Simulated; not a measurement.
# CH₅BFOP, SMILES COB(F)P: vertical energies of changing the electron count

Computed with an electronic-structure code, Python API.

Input file `ch5bfop.xyz`:
```text
10

C    -1.44810    0.85630   -0.13000
O    -1.11990   -0.50670   -0.25680
B     0.34300   -0.62730   -0.36720
F     0.97270   -0.60820   -1.66760
P     1.41250   -0.90550    1.21520
H    -1.13740    1.43970   -1.02790
H    -1.01590    1.29910    0.79740
H    -2.55110    0.94410   -0.04960
H     2.16180   -2.00530    0.63270
H     2.38250    0.11370    0.85380
```

At the Python prompt:
```pycon
>>> import dft as az
>>> def energy_of(molecule, charge=0, unpaired=0):
...     calc = (
...         molecule.calculation()
...         .basis(gaussian='def2-SVPD')
...         .functional('CAM-B3LYP')
...         .scf(lower_state_search='standard')
...     )
...     if charge:
...         calc = calc.charge(charge)
...     if unpaired:
...         calc = calc.spin('collinear', total=unpaired)
...     return calc.run().report['free_energy_ev']
...
>>> system = az.Crystal.molecule_from_extxyz('ch5bfop.xyz')
>>> # total-energy differences at one geometry
>>> parent = energy_of(system, 0, 0)

>>> cation = energy_of(system, 1, 1)
>>> print(f'E(N)   = {parent:.5f} eV')
E(N)   = -15839.43252 eV
>>> print(f'E(N-1) = {cation:.5f} eV  (1 unpaired)')
E(N-1) = -15829.15179 eV  (1 unpaired)
>>> print(f'vertical ionisation energy {cation - parent:.3f} eV')
vertical ionisation energy 10.281 eV
>>> anion = energy_of(system, -1, 1)
>>> print(f'E(N+1) = {anion:.5f} eV  (1 unpaired)')
E(N+1) = -15839.25433 eV  (1 unpaired)
>>> print(f'vertical electron affinity {parent - anion:.3f} eV' + ('' if anion < parent else ' (unbound in this basis)'))
vertical electron affinity -0.178 eV (unbound in this basis)
>>> print(f'fundamental gap IP - EA = {cation + anion - 2 * parent:.3f} eV')
fundamental gap IP - EA = 10.459 eV
```

At this unrelaxed geometry removing an electron costs 10.28 eV and an added one is unbound in this basis (by 0.18 eV).

These settings explore the input space; basis and method may be short of convergence. The geometry is a force-field or estimated start, not a minimum of this method, and the basis set is short of its limit. All parts are taken at fixed geometry, without zero-point energy. At an unrelaxed start these energies can be a whole eV from those at the minimum, and a small affinity can change sign. A negative electron affinity means that the anion is unbound here; its size hangs on the basis and tends to about zero as the basis grows, and so does its part in any gap built on it. The whole script took 100 s on 1 thread of Arm Neoverse N1, on a shared host, peak memory 0.77 GiB.

(Lines on the test bed's own set-up are left out of the output.)
